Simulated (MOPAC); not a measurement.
**C7H9N (o-toluidine): MNDO**

Aim: the vertical ionisation energy of C7H9N (o-toluidine) at MNDO, from 2 runs. 

The calculation is run with MOPAC 23.2.5.

5 further runs of the same task are left out: 5 set aside as unsound or not needed.

## Step 1: Starting point

The species is C7H9N (17 atoms), meant as a singlet with charge 0. As SMILES, `Cc1ccccc1N`. Geometry: optimised at MNDO. This is one conformer, not always the lowest.

Some bond lengths: C1–C2 1.507 Å, C2–C3 1.415 Å, C3–C4 1.403 Å, C4–C5 1.404 Å, C5–C6 1.402 Å, C2–C7 1.429 Å, C6–C7 1.420 Å, C7–N8 1.426 Å, C1–H9 1.111 Å, C1–H10 1.110 Å, C1–H11 1.110 Å, C3–H12 1.092 Å, C4–H13 1.090 Å, C5–H14 1.091 Å, C6–H15 1.092 Å, N8–H16 1.007 Å. Some angles: C1–C2–C3 119.2°, C1–C2–C7 123.0°, C3–C2–C7 117.8°, C2–C3–C4 122.0°, C3–C4–C5 119.7°, C4–C5–C6 119.9°, C5–C6–C7 120.7°, C2–C7–C6 119.9°, C2–C7–N8 120.7°, C6–C7–N8 119.2°.

## Step 2: Vibrational wavenumbers at MNDO

File mol.mop:

```
MNDO FORCE THERMO(298,398,100) THREADS=1 AUX(PRECISION=6)
C7H9N charge 0
Cc1ccccc1N
C      1.397773 +1    -1.383292 +1     0.946209 +1
C      0.608757 +1    -0.353673 +1     0.179677 +1
C      1.283597 +1     0.501157 +1    -0.724091 +1
C      0.603990 +1     1.468377 +1    -1.480226 +1
C     -0.786802 +1     1.605479 +1    -1.346299 +1
C     -1.486849 +1     0.780907 +1    -0.455054 +1
C     -0.805500 +1    -0.200034 +1     0.313279 +1
N     -1.560454 +1    -1.093749 +1     1.127780 +1
H      1.353424 +1    -1.193988 +1     2.040286 +1
H      2.471746 +1    -1.379416 +1     0.666667 +1
H      1.022025 +1    -2.410328 +1     0.756200 +1
H      2.365218 +1     0.414635 +1    -0.849587 +1
H      1.154642 +1     2.108604 +1    -2.169579 +1
H     -1.323447 +1     2.352204 +1    -1.932709 +1
H     -2.567635 +1     0.907002 +1    -0.367669 +1
H     -2.497145 +1    -0.756670 +1     1.282086 +1
H     -1.151952 +1    -1.203922 +1     2.042430 +1
```

Launch:

```bash
mopac mol.mop
```

mol.out:

```text
MOPAC v23.2.5
MNDO CALCULATION RESULTS
[...]
           Empirical Formula: C7 H9 N  =    17 atoms
      MOLECULAR POINT GROUP   :   C1
[...]
 DIPOLE           X         Y         Z       TOTAL
 POINT-CHG.    -0.094    -0.166    -0.393     0.437
 HYBRID         0.404    -0.103    -0.950     1.038
 SUM            0.310    -0.270    -1.343     1.405
          GRADIENT NORM =   0.13998
[...]
          ZERO POINT ENERGY      95.484 KCAL/MOL
[...]
 FREQUENCY           128.72         C  1 -- H 10         +18.4% (363.8%)     42.5%
[...]
 FREQUENCY           145.56         C  1 -- H 11         +30.2% (417.7%)      6.3%
[...]
 FREQUENCY          3408.66         C  5 -- H 14         +49.7% ( 71.2%)    100.0%
[...]
 FREQUENCY          3418.78         C  4 -- H 13         +58.3% ( 77.1%)    100.0%
[...]
 FREQUENCY          3546.51         N  8 -- H 17         +60.1% ( 79.2%)     97.6%
[...]
 FREQUENCY          3582.11         N  8 -- H 16         +61.1% ( 77.2%)     98.6%
[...]
   TEMP. (K)   PARTITION FUNCTION   H.O.F.    ENTHALPY  HEAT CAPACITY ENTROPY
                                   KCAL/MOL   CAL/MOLE    CAL/K/MOL  CAL/K/MOL
 298.00  VIB.     0.2569D+02                  2857.1510    21.6099    16.0386
         ROT.     0.2951D+06                   888.2803     2.9808    28.0100
         INT.     0.7582D+07                  3745.4313    24.5907    44.0485
         TRA.     0.1072D+28                  1480.4672     4.9680    39.9218
         TOT.                       16.057    5225.8984    29.5587    83.9703
 298.00  VIB.     0.2569D+02                  2857.1510    21.6099    16.0386
         ROT.     0.2951D+06                   888.2803     2.9808    28.0100
[...]
           FORCE CONSTANT IN CARTESIAN COORDINATES (Millidynes/A)
    ATOM   CHEMICAL       X               Y               Z
   NUMBER   SYMBOL  FORCE CONSTANT  FORCE CONSTANT  FORCE CONSTANT
      1       C        9.341614        9.212646        8.766957
      2       C       12.093609       10.866192        2.927726
      3       C       11.675534       11.601995        2.517448
      4       C       11.412388       12.087691        2.446884
      5       C       12.294677       11.320843        2.489470
      6       C       11.181982       12.151323        2.431834
      7       C       11.685424       12.818264        2.801536
      8       N        9.840867       11.354480        4.311386
      9       H        1.496025        1.661724        4.320681
     10       H        1.598481        5.276917        0.699325
[...]
 * JOB ENDED NORMALLY *
[...]
```

Wall time 0.7 s (1 thread of Arm Neoverse N1, shared host).

## Step 3: The doublet cation: a single-point energy at MNDO

File run.mop:

```
MNDO DOUBLET CHARGE=1 DISP 1SCF AUX(PRECISION=9) THREADS=1


C      1.397773 +1    -1.383292 +1     0.946209 +1
C      0.608757 +1    -0.353673 +1     0.179677 +1
C      1.283597 +1     0.501157 +1    -0.724091 +1
C      0.603990 +1     1.468377 +1    -1.480226 +1
C     -0.786802 +1     1.605479 +1    -1.346299 +1
C     -1.486849 +1     0.780907 +1    -0.455054 +1
C     -0.805500 +1    -0.200034 +1     0.313279 +1
N     -1.560454 +1    -1.093749 +1     1.127780 +1
H      1.353424 +1    -1.193988 +1     2.040286 +1
H      2.471746 +1    -1.379416 +1     0.666667 +1
H      1.022025 +1    -2.410328 +1     0.756200 +1
H      2.365218 +1     0.414635 +1    -0.849587 +1
H      1.154642 +1     2.108604 +1    -2.169579 +1
H     -1.323447 +1     2.352204 +1    -1.932709 +1
H     -2.567635 +1     0.907002 +1    -0.367669 +1
H     -2.497145 +1    -0.756670 +1     1.282086 +1
H     -1.151952 +1    -1.203922 +1     2.042430 +1
```

Launch:

```bash
mopac run.mop
```

run.out:

```text
MOPAC v23.2.5
MNDO CALCULATION RESULTS
[...]
           Empirical Formula: C7 H9 N  =    17 atoms
      MOLECULAR POINT GROUP   :   C1
[...]
     SCF FIELD WAS ACHIEVED
[...]
                              SUM =        205.64708 KCAL/MOL = FINAL HEAT OF FORMATION
          TOTAL ENERGY            =      -1221.41702 EV
          ELECTRONIC ENERGY       =      -5503.64460 EV
          CORE-CORE REPULSION     =       4282.22758 EV
          COSMO AREA              =        151.39 SQUARE ANGSTROMS
          COSMO VOLUME            =        146.26 CUBIC ANGSTROMS
          IONIZATION POTENTIAL    =         14.800974 EV
          ALPHA SOMO LUMO (EV)    =        -14.801 -5.801
          BETA  SOMO LUMO (EV)    =        -14.842 -7.752
          NO. OF ALPHA ELECTRONS  =         21
          NO. OF BETA  ELECTRONS  =         20
          MOLECULAR WEIGHT        =        107.1548         POINT GROUP:  C1
[...]
                             CARTESIAN COORDINATES
   1    C        1.397773000    -1.383292000     0.946209000
   2    C        0.608757000    -0.353673000     0.179677000
   3    C        1.283597000     0.501157000    -0.724091000
   4    C        0.603990000     1.468377000    -1.480226000
   5    C       -0.786802000     1.605479000    -1.346299000
   6    C       -1.486849000     0.780907000    -0.455054000
   7    C       -0.805500000    -0.200034000     0.313279000
   8    N       -1.560454000    -1.093749000     1.127780000
   9    H        1.353424000    -1.193988000     2.040286000
  10    H        2.471746000    -1.379416000     0.666667000
  11    H        1.022025000    -2.410328000     0.756200000
  12    H        2.365218000     0.414635000    -0.849587000
  13    H        1.154642000     2.108604000    -2.169579000
[...]
              NET ATOMIC CHARGES AND DIPOLE CONTRIBUTIONS
  ATOM NO.   TYPE          CHARGE      No. of ELECS.   s-Pop       p-Pop
    1          C           0.036173        3.9638     1.21243     2.75139
    2          C          -0.036264        4.0363     1.21909     2.81717
    3          C          -0.029384        4.0294     1.21857     2.81081
    4          C           0.052612        3.9474     1.22282     2.72457
    5          C           0.006574        3.9934     1.21801     2.77541
    6          C          -0.063196        4.0632     1.21971     2.84349
    7          C           0.183379        3.8166     1.21911     2.59751
    8          N          -0.094744        5.0947     1.56300     3.53174
    9          H           0.029785        0.9702     0.97022
   10          H           0.044130        0.9559     0.95587
   11          H           0.042077        0.9579     0.95792
   12          H           0.113158        0.8868     0.88684
[...]
 DIPOLE           X         Y         Z       TOTAL
 POINT-CHG.    -1.449     0.184     0.953     1.744
 HYBRID        -0.323     0.521     0.440     0.755
 SUM           -1.772     0.705     1.394     2.362
[...]
                    (S**2)  =    1.026411
[...]
 * JOB ENDED NORMALLY *
[...]
```

It took 0.06 s on 1 thread of Arm Neoverse N1, shared host.

## Step 4: Summary of results

Level: MNDO.

```
                                          quantity           value
                    run 2, MNDO: heat of formation   16.1 kcal/mol
           run 2, MNDO: lowest harmonic wavenumber        129 cm⁻¹
          run 2, MNDO: highest harmonic wavenumber       3582 cm⁻¹
                    run 2, MNDO: zero-point energy    399.5 kJ/mol
                      doublet cation: total energy    -44.88625 Eh
        doublet cation: HOMO energy (over α and β)       -14.80 eV
        doublet cation: LUMO energy (over α and β)        -7.75 eV
                 doublet cation: heat of formation  205.6 kcal/mol
                              doublet cation: ⟨S²⟩           1.026
vertical ionisation energy (to the doublet cation)        8.221 eV
```

In words: The vertical ionisation energy comes to 8.22 eV (793 kJ/mol). All 45 modes (run 2, MNDO) are real, so the shape is a minimum at this level. ⟨S²⟩ (doublet cation) is 1.03 where a pure doublet has 0.75: the reference is spin-contaminated.
